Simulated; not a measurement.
# Ag2GeS2: one candidate structure

Aim: relax Ag2GeS2 from this start, ThCr2Si2 type (I4/mmm, No. 139), and see where it ends.

Program: an electronic-structure code. Level of theory: DFT PBE, scalar-relativistic, plane waves, PAW. These are calculated values, not measurements.

1 further run of the same task is left out (set aside as unsound or not needed).

### Step 1. The starting structure

Symmetry: I4/mmm, No. 139, tetragonal system. Conventional cell: a = 4.196 Å, b = 4.196 Å, c = 11.010 Å, α = 90.00°, β = 90.00°, γ = 90.00°. Around Ag (site symmetry 4mm) lie 4 S at 2.50 Å and 1 Ag at 2.77 Å. Ge (site symmetry 4/mmm) is surrounded by 8 Ag at 3.28 Å and 8 S at 3.46 Å. 

Coordinates:

```
Ag Ge S
1.0
    -2.09810    2.09810    5.50492
     2.09810   -2.09810    5.50492
     2.09810    2.09810   -5.50492
Ag Ge S
2 1 2
Direct
  0.62600 0.62600 0.00000
  0.37400 0.37400 0.00000
  0.00000 0.00000 0.00000
  0.25000 0.75000 0.50000
  0.75000 0.25000 0.50000
```

### Step 2. Quick check of gap, pressure and forces

input.yaml

```yaml
crystal:
  lattice:
    - [-2.0980998158, 2.0980998158, 5.5049153583]
    - [2.0980998158, -2.0980998158, 5.5049153583]
    - [2.0980998158, 2.0980998158, -5.5049153583]
  atoms:
    - { symbol: Ag, position: [0.626, 0.626, 0.0] }
    - { symbol: Ag, position: [0.374, 0.374, 0.0] }
    - { symbol: Ge, position: [0.0, 0.0, 0.0] }
    - { symbol: S, position: [0.25, 0.75, 0.5] }
    - { symbol: S, position: [0.75, 0.25, 0.5] }
basis:
  ecutwfc: 420
kpoints:
  mp_grid: { grid: [6, 6, 6] }
hamiltonian:
  xc: pbe
scf:
  occupations: { method: gaussian, width: 0.1 }
  lower_state_search: "off"
output:
  forces: true
  stress: true
  eigenvalues: true
```

Command:

```console
dft run input.yaml --threads 1 --pin off --max-ram 2560MiB --backend cpu --events-out ev --progress --plain --runs-dir out
```

Output, cut to the lines that bear on the results:

```text
Warning: RAYON_NUM_THREADS=1 ignored (pool sized by the plan → 1); use --threads N
[...]
Pseudopotentials: kind: paw
Pseudopotential: Ag, paw, valence charge 19, recommended cutoff 420 eV (normal), Ag.paw
Pseudopotential: Ge, paw, valence charge 14, recommended cutoff 420 eV (normal), Ge.paw
Pseudopotential: S, paw, valence charge 6, recommended cutoff 420 eV (normal), S.paw
Functional definition: PBE
[...]
Crystal: 5 atoms, lattice volume = 96.931 Å³
Basis set: ecut = 420 eV, 1895 PW (Γ), FFT grids on a1+a3, a2+a3, a3, exchange–correlation on 60×60×90 points (8 copies of the dense FFT grid, shifted against one another)
Bands: 39, of which v1, the nominal top of the filled ones, is band 32 counted from 1 (31 counted from 0)
[...]
SCF converged after 8 iterations
Free energy (F): -21277.619750 eV
[...]
E sigma→0 (E₀):  -21277.616209 eV
Entropy (-TS):   -0.007082 eV (-1.416 meV/atom)
Fermi energy:    10.891298 eV
[...]
--- Forces (eV/Å), atoms counted from 1 ---
  atom   1  Ag    -0.00000000     0.00000000    -1.05660578
  atom   2  Ag     0.00000000    -0.00000000     1.05660578
  atom   3  Ge     0.00000000     0.00000000    -0.00000000
  atom   4  S      0.00000000     0.00000000     0.00000000
  atom   5  S      0.00000000     0.00000000     0.00000000
[...]
--- Stress (GPa, compression-positive) ---
        5.499871      -0.000000       0.000000
       -0.000000       5.499871       0.000000
       -0.000000      -0.000000       3.854815
  P = ⅓ Tr σ = 4.9515 GPa (49.515 kbar)
--- Band table (eV; the first three rows and the last of 30) ---
[...]
```

It took 6.5 s on 1 thread of Intel Xeon Platinum 8259CL at 2.50GHz (Skylake/Cascade Lake), shared host; peak memory 0.46 GiB.

The probe gives pressure 5.0 GPa, largest force 1.06 eV/Å, gap on this mesh none (metal). Stress or forces are large, so a loose relaxation on a coarse mesh comes first.

[end of part 1 of 3]
